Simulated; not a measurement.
ZrB:

```
Zr B
1.0
     0.00000    2.32500    2.32500
     2.32500    0.00000    2.32500
     2.32500    2.32500    0.00000
Zr B
1 1
Direct
  0.00000 0.00000 0.00000
  0.50000 0.50000 0.50000
```

Program: an electronic-structure code. Alike in all runs: potentials or basis built-in PAW; cell as given. Hardware: 2 threads of Intel(R) Xeon(R) Platinum 8488C (Sapphire Rapids), with other jobs on the host.

Question: Order these runs on this cell by their wall time, lowest first.
A. task band structure; level r2SCAN; spin SOC, no magnetisation; k mesh 7 × 7 × 7; cutoff (eV) 500; smearing fermi-dirac 0.05 eV; points for each segment of the path 14
B. task single point; level PBE; spin off; k mesh 10 × 10 × 10; cutoff (eV) 420; smearing gaussian 0.02 eV
C. task band structure; level LDA; spin off; k mesh 10 × 10 × 10; cutoff (eV) 420; smearing fermi-dirac 0.05 eV; points for each segment of the path 14

Answer: B (0.51 s), C (1.4 s), A (8.7 s).

Not every run made on this cell is shown here.
